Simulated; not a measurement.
# LaAgS2 (I-III-VI2 or I-V-VI2 ordering on rocksalt lattice): Wannier functions and tight-binding models, part 3 of 4

Aim: build maximally localised Wannier functions for LaAgS2 (I-III-VI2 or I-V-VI2 ordering on rocksalt lattice) from several sets of trial orbitals, and check spreads and centres, and how well the models interpolate the bands. Plan: PBE, anion s p, 4×4×4; PBE, anion s p, 4×4×2; PBE, anion p, 4×4×4; PBE, metal d and anion p, 4×4×4; PBE, metal d and anion p, disentangled, 4×4×4; PBE, metal d, 4×4×4; r2SCAN, metal d and anion p, disentangled, 4×4×4; HSE06, anion s p, 4×4×4 (level, trial orbitals, Wannier mesh).

Plane waves, PAW; no spin-orbit coupling unless a run is so named. Earlier steps stand in the parts before.

## (6) PBE, metal d and anion p, disentangled, 4×4×4

Contents of input.yaml:

```yaml
crystal:
  lattice:
    - [4.1300217139, 0.0, 0.0]
    - [0.0, 4.1300217139, 0.0]
    - [0.0, 0.0, 5.6048983143]
  atoms:
    - { symbol: Ag, position: [0.0, 0.0, 0.0] }
    - { symbol: S, position: [0.0, 0.0, 0.5] }
    - { symbol: La, position: [0.5, 0.5, 0.5] }
    - { symbol: S, position: [0.5, 0.5, 0.0] }
kpoints:
  mp_grid: { grid: [6, 6, 4] }
  band_path:
    path:
      - [[0.0, 0.0, 0.0], [0.0, 0.5, 0.0], [0.5, 0.5, 0.0], [0.0, 0.0, 0.0], [0.0, 0.0, 0.5], [0.0, 0.5, 0.5], [0.5, 0.5, 0.5], [0.0, 0.0, 0.5]]
      - [[0.0, 0.5, 0.0], [0.0, 0.5, 0.5]]
      - [[0.5, 0.5, 0.0], [0.5, 0.5, 0.5]]
    npoints: 10
hamiltonian:
  xc: pbe
scf:
  occupations: { method: fermi_dirac, width: 0.02 }
  n_extra_bands: 16
output:
  forces: false
  stress: false
  eigenvalues: true
  wannier:
    kmesh: [4, 4, 4]
    projections:
      - { species: Ag, l: d, shell: 4 }
      - { species: La, l: d, shell: 5 }
      - { species: S, l: p, shell: 3 }
    minimise: true
    write_hr: true
    conv_tol: 1.0e-08
    max_iter: 3000
    disentanglement: { window: [-0.36, 18.64], frozen_window: [3.64, 10.64] }
```

Command:

```console
$ dft run input.yaml --threads 4 --pin off --max-ram 3686MiB --backend cpu --events-out ev --progress --plain --runs-dir out
```

Standard output:

```text
Warning: RAYON_NUM_THREADS=4 ignored (pool sized by the plan → 4); use --threads N
La: projections on atomic orbitals take those of the free atom [Kr 4d10] 4f0 5s2 5p6 5d1 6s2, of charge +0.00 (hamiltonian.pseudopotentials.projection_atoms); the dataset's partial waves leave at most 1.9e-5 of an orbital's norm unspanned inside its sphere
scf.n_extra_bands = 16 over 21 filled bands (N_el = 42.0): the run solves 37 bands
Engine: dft, aarch64-unknown-linux-gnu
Pseudopotentials: kind: paw
Pseudopotential: Ag, paw, valence charge 19, recommended cutoff 420 eV (normal), Ag.paw
Pseudopotential: S, paw, valence charge 6, recommended cutoff 420 eV (normal), S.paw
Pseudopotential: La, paw, valence charge 11, recommended cutoff 420 eV (normal), La.paw
Functional definition: PBE
  parameter kappa = 0.804
  parameter beta = 0.06672455060314922
  exchange = pbe_x(kappa = kappa, mu = beta*pi^2/3)
  correlation = pbe_c(beta = beta)
Crystal: 4 atoms, lattice volume = 95.603 Å³
Basis set: ecut = 420 eV, 1867 PW (Γ)
Bands: 37, of which v1, the nominal top of the filled ones, is band 21 counted from 1 (20 counted from 0)
Symmetry: 16 space group operations
Space group: P4/mmm (ITA 123), of the structure as read, at distance tolerance 4.6e-5 Å
k-points: 30 of 144
Non-local potential: Ag, projectors of the file, l = 0: 3, l = 1: 2, l = 2: 2, l = 3: 1
Non-local potential: S, projectors of the file, l = 0: 2, l = 1: 2, l = 2: 2
Non-local potential: La, projectors of the file, l = 0: 3, l = 1: 2, l = 2: 2, l = 3: 3
PAW form: soft (Blöchl's): semilocal exchange-correlation on the pseudo side does not see the compensation charge
PAW one-centre angular grid: Ag, 590 points (default); XC on 64 Gauss nodes
PAW one-centre angular grid: S, 110 points (default); XC on 64 Gauss nodes
PAW one-centre angular grid: La, 590 points (default); XC on 64 Gauss nodes
Initial density: superposition of atomic densities (neutral atoms: chi_scale 0, normalization atom), corrected by the library's trained network
Initial wavefunctions: pseudopotential atomic-orbital guess
Functional: x = pbe(κ = 0.804, μ = 0.2195149727645171), c = pbe(β = 0.06672455060314922)
SCF iter   1: F=—  HF=-15649.911381 eV  |F-HF|=—  |Δ(HF+E_count)|=         —  Δρ=1.60e-3  dr2=2.46e-3  ethr=1.77e-3  ⟨swp⟩=5.0  Hψ=4271  notcnv=0  defer=26
preconditioner: auto → Resta (q_TF=auto, 2.379 Å⁻¹)  ε∞=5.3  [insulator: Δε(μ)=0.073 eV  Ē_g=10.359 eV  σ=0.020 eV  W_gap=0.62  n_scr=20 (ndim 8)  ℏωp=21.5 eV  f_vac=0.000  D(μ)=1.20/eV (n_scr^D=2)  ε∞_Penn≈5.3]
SCF iter   2: F=—  HF=-15649.912322 eV  |F-HF|=—  |Δ(HF+E_count)|=   9.40e-4  Δρ=7.93e-4  dr2=3.51e-4  ethr=5.85e-6  ⟨swp⟩=2.4  Hψ=2007  notcnv=0  defer=157
SCF iter   3: F=—  HF=-15649.912473 eV  |F-HF|=—  |Δ(HF+E_count)|=   1.51e-4  Δρ=2.67e-4  dr2=4.54e-5  ethr=8.35e-7  ⟨swp⟩=2.0  Hψ=1418  notcnv=0  defer=157
SCF iter   4: F=—  HF=-15649.912495 eV  |F-HF|=—  |Δ(HF+E_count)|=   2.24e-5  Δρ=6.88e-5  dr2=4.17e-6  ethr=1.08e-7  ⟨swp⟩=2.2  Hψ=1286  notcnv=0  defer=157
SCF iter   5: F=—  HF=-15649.912496 eV  |F-HF|=—  |Δ(HF+E_count)|=   8.63e-7  Δρ=2.33e-5  dr2=3.45e-7  ethr=9.93e-9  ⟨swp⟩=2.3  Hψ=1339  notcnv=0  defer=157
SCF iter   6: F=-15649.912496 eV  HF=-15649.912496 eV  |F-HF|=2.82e-8  |Δ(HF+E_count)|=   2.77e-7  Δρ=5.30e-6  dr2=2.09e-8  ethr=2.38e-10  ⟨swp⟩=6.6  Hψ=4296  notcnv=0
SCF 1 converged in 6 iterations: F = -15649.912496 eV  dr2 = 2.09e-8
NSCF: frozen V_eff on 93 k-points
NSCF: frozen V_eff on 22 k-points
the Wannier pass solved 22 of the 64 points of its mesh, and has the states at the others by symmetry: states obtained by the crystal's operations at points that were solved too leave a residual of 4.72e-13 eV (read by the count's bands and the next), within 6.67e-6 eV
NSCF: frozen V_eff on 22 k-points
the Wannier pass solved 22 of the 64 points of its mesh, and has the states at the others by symmetry: states obtained by the crystal's operations at points that were solved too leave a residual of 4.32e-13 eV (read by the count's bands and the next), within 6.67e-6 eV
SCF converged after 6 iterations
Free energy (F): -15649.912496 eV
Harris-Foulkes:  -15649.912496 eV  (|F-HF|=2.82e-8)
Internal energy: -15649.910968 eV  (E = F + TS)
E sigma→0 (E₀):  -15649.911732 eV
Entropy (-TS):   -0.001528 eV (-0.382 meV/atom)
Fermi energy:    9.577700 eV
--- Per-component energies (eV) ---
  E_band       = -382.294972
  E_kinetic    = 932.364923
  E_local      = -3906.833909  (includes V_loc(G=0)·N_el)
  E_nonlocal   = 236.873754
  E_hartree    = 1700.494821
  E_xc         = -517.319171
  E_vxc        = -555.721824  (∫ρ·V_xc dr)
  E_paw        = -10522.625140  (= ΣΔE_a)
  E_vpaw       = -489.966559  (= ΣTr[D̂ρ^β])
  E_aug_tail   = 0.000318  (compensation charges beyond the density's cutoff)
  E_ewald      = -3572.866564
  E_smearing   = -0.001528  (= −TS)
  E_closure    = 0.000000  (closes the sum)
  Σ components = -15649.912496   (vs F -15649.912496, Δ=0.00e0)
--- Band table (eV; the first three rows and the last of 30) ---
  k-point 0: bands = ["-81.1963", "-44.7611", "-44.6812", "-44.6812", "-22.9494", "-6.7618", "-6.6537", "-6.6537", "-3.3289", "-2.4653", "6.1412", "6.1940", "6.3039", "6.3039", "6.3742", "6.4388", "7.1295", "7.1295", "8.0463", "8.0463", "8.2360", "9.4210", "10.3287", "11.7541", "11.9380", "12.0442", "12.1252", "12.1252", "12.3451", "12.3451", "12.3753", "12.4066", "12.4066", "12.9835", "14.6863", "17.3787", "18.2527"]
  k-point 1: bands = ["-81.1963", "-44.7611", "-44.6812", "-44.6812", "-22.9487", "-6.8842", "-6.6527", "-6.6527", "-3.2694", "-2.1324", "5.2716", "6.1542", "6.1827", "6.1827", "6.3762", "6.6897", "7.3214", "7.3214", "7.5677", "7.8782", "7.8782", "9.4018", "11.3299", "11.7470", "11.9391", "11.9729", "11.9729", "12.0369", "12.1577", "12.3610", "12.3610", "13.0397", "13.0397", "13.1473", "16.4085", "16.8287", "17.4041"]
  k-point 2: bands = ["-81.1963", "-44.7611", "-44.6812", "-44.6812", "-22.9480", "-6.9951", "-6.6517", "-6.6517", "-3.2201", "-1.7691", "4.8301", "5.9908", "6.0907", "6.0907", "6.1674", "6.3782", "7.5700", "7.5700", "7.5778", "7.6397", "7.6397", "9.3824", "11.7400", "11.9341", "11.9341", "11.9403", "12.0294", "12.1056", "12.3627", "12.3627", "12.9323", "12.9465", "13.6396", "13.6396", "15.6783", "16.5008", "18.7232"]
  k-point 29: bands = ["-81.1963", "-44.7610", "-44.6818", "-44.6818", "-22.8982", "-6.9912", "-6.9912", "-6.8921", "-3.1632", "-1.4868", "4.9238", "5.9100", "5.9100", "6.2514", "6.2514", "6.3879", "6.6405", "6.7336", "7.4673", "7.4673", "7.6205", "11.7707", "11.7707", "11.9018", "11.9018", "11.9963", "12.0357", "12.0965", "12.3894", "12.3894", "13.2942", "13.9808", "14.4965", "14.7026", "16.0609", "17.0042", "17.0042"]
Wannier search: line search 1 of at most 3000: gauge-dependent spread (as the search counts it) 2.0304548 Å², largest recent change 7.6e-1 Å² and fall left 7.8e-3 Å² against conv_tol 1.0e-8 Å², 0 stops escaped
```

Wall time 10 s (4 threads of Arm Neoverse V2, shared host); peak memory 0.45 GiB.

wannier.win, as written (k points left out):

```
! dft wannier90 interface
! projections by site (counted from 0) and shell: 0 4D, 2 5D, 1 3P, 3 3P
! states of the run's bands (counted from 1): 1-40
num_bands = 40
num_wann  = 16
num_iter  = 2000
conv_tol = 1e-8
conv_window = 5
dis_win_min = -0.36
dis_win_max = 18.64
dis_froz_min = 3.64
dis_froz_max = 10.64
dis_num_iter = 10000
guiding_centres = true
write_hr = true

begin unit_cell_cart
Ang
  4.1300217139  0.0  0.0
  0.0  4.1300217139  0.0
  0.0  0.0  5.6048983143
end unit_cell_cart

begin atoms_frac
Ag  0.0  0.0  0.0
S  0.0  0.0  0.5
La  0.5  0.5  0.5
S  0.5  0.5  0.0
end atoms_frac

mp_grid = 4 4 4
```

The windows are typed on the program's own energy scale, on which the last band filled by count tops at 9.64 eV (the bands overlap, so it is not filled everywhere).

The head of wannier.spreads.toml:

```toml
omega_i_ang2 = 32.6166647053285
omega_d_ang2 = 0.00000000006483993023863432
omega_od_ang2 = 1.6179976946253254
omega_total_ang2 = 34.23466240001867
least_projectability = 4.971578704271451e-13
b_vectors_match_mmn = true
n_iter = 53
converged = true
rejected_fitted_steps = 5
dis_converged = true
dis_n_iter = 204
dis_n_moved = 0
dis_level_miss = 0.01178328225355696
```

The functions (centres in Å, on-site energies from the highest level of the last filled band):

| n | x | y | z | spread (Å²) | on-site (eV) | nearest atoms | distance (Å) |
| --- | --- | --- | --- | --- | --- | --- | --- |
| 1 | 0.000 | 0.000 | 0.000 | 0.941 | -3.087 | Ag1 | 0.00 |
| 2 | 0.000 | 0.000 | 0.000 | 0.746 | -3.275 | Ag1 | 0.00 |
| 3 | 0.000 | 0.000 | 0.000 | 0.746 | -3.275 | Ag1 | 0.00 |
| 4 | 0.000 | 0.000 | 0.000 | 0.719 | -3.181 | Ag1 | 0.00 |
| 5 | 0.000 | 0.000 | 0.000 | 0.840 | -3.021 | Ag1 | 0.00 |
| 6 | 2.065 | 2.065 | 2.802 | 3.393 | 3.740 | La3 | 0.00 |
| 7 | 2.065 | 2.065 | 2.802 | 3.739 | 2.394 | La3 | 0.00 |
| 8 | 2.065 | 2.065 | 2.802 | 2.983 | 2.418 | La3 | 0.00 |
| 9 | 2.065 | 2.065 | 2.802 | 3.727 | 2.471 | La3 | 0.00 |
| 10 | 2.065 | 2.065 | 2.802 | 3.395 | 3.738 | La3 | 0.00 |
| 11 | 0.000 | 0.000 | 2.802 | 2.220 | -2.958 | S2 | 0.00 |
| 12 | 0.000 | 0.000 | 2.802 | 1.958 | -2.214 | S2 | 0.00 |
| 13 | 0.000 | 0.000 | 2.802 | 1.965 | -2.189 | S2 | 0.00 |
| 14 | 2.065 | 2.065 | 0.000 | 2.410 | -1.891 | S4 | 0.00 |
| 15 | 2.065 | 2.065 | 0.000 | 2.226 | -2.201 | S4 | 0.00 |
| 16 | 2.065 | 2.065 | 0.000 | 2.226 | -2.201 | S4 | 0.00 |

The largest hoppings ⟨m, 0|H|n, R⟩, one of each Hermitian pair (signs follow the phases of the functions):

| m | n | R | distance (Å) | t (eV) |
| --- | --- | --- | --- | --- |
| 6 | 12 | 0 0 0 | 2.92 | 1.438 |
| 6 | 12 | 1 1 0 | 2.92 | -1.438 |
| 10 | 12 | 0 1 0 | 2.92 | 1.438 |
| 10 | 12 | 1 0 0 | 2.92 | -1.438 |
| 6 | 13 | 0 0 0 | 2.92 | 1.122 |
| 6 | 13 | 1 1 0 | 2.92 | -1.122 |
| 10 | 13 | 1 0 0 | 2.92 | 1.121 |
| 10 | 13 | 0 1 0 | 2.92 | -1.121 |
| 10 | 14 | 0 0 0 | 2.80 | -0.906 |
| 10 | 14 | 0 0 1 | 2.80 | 0.906 |
| 6 | 14 | 0 0 1 | 2.80 | 0.905 |
| 6 | 14 | 0 0 0 | 2.80 | -0.905 |
| 9 | 13 | 1 0 0 | 2.92 | -0.837 |
| 9 | 13 | 0 1 0 | 2.92 | 0.837 |

Interpolated bands at the corners of the path, eV from the highest level of the last filled band (the lowest 8 left out):

| point | e9 | e10 | e11 | e12 | e13 | e14 | e15 | e16 |
| --- | --- | --- | --- | --- | --- | --- | --- | --- |
| Γ | -1.59 | -1.59 | -1.40 | -0.22 | 0.69 | 2.41 | 2.71 | 3.38 |
| X | -2.43 | -1.21 | -0.08 | 2.78 | 2.99 | 3.66 | 4.51 | 7.39 |
| M | -2.21 | -2.21 | -1.36 | 1.24 | 1.24 | 3.81 | 3.91 | 5.04 |
| Γ | -1.59 | -1.59 | -1.40 | -0.22 | 0.69 | 2.41 | 2.71 | 3.38 |
| Z | -2.06 | -2.00 | -2.00 | -0.26 | 2.39 | 3.52 | 4.00 | 4.00 |
| R | -2.45 | -0.29 | 0.00 | 3.72 | 4.00 | 4.50 | 7.47 | 8.27 |
| A | -2.17 | -2.17 | -2.02 | 2.82 | 2.82 | 4.36 | 4.86 | 5.06 |
| Z | -2.06 | -2.00 | -2.00 | -0.26 | 2.39 | 3.52 | 4.00 | 4.00 |
| X | -2.43 | -1.21 | -0.08 | 2.78 | 2.99 | 3.66 | 4.51 | 7.39 |
| R | -2.45 | -0.29 | 0.00 | 3.72 | 4.00 | 4.50 | 7.47 | 8.27 |
| M | -2.21 | -2.21 | -1.36 | 1.24 | 1.24 | 3.81 | 3.91 | 5.04 |
| A | -2.17 | -2.17 | -2.02 | 2.82 | 2.82 | 4.36 | 4.86 | 5.06 |

Along the path each interpolated band stays within 0.03, 0.04, 0.02, 0.02, 0.04, 0.03, 0.03, 0.04, 0.04, 0.07, 0.05, 0.36 and so on, 0.87 at most for the rest, eV of the nearest computed level, from the lowest band up; bands outside the frozen window needn't match, and between the mesh's points a coarse mesh lets the others stray too.

The least projectability is 0.00: some state is hardly reached by the trial orbitals.

[end of part 3 of 4]
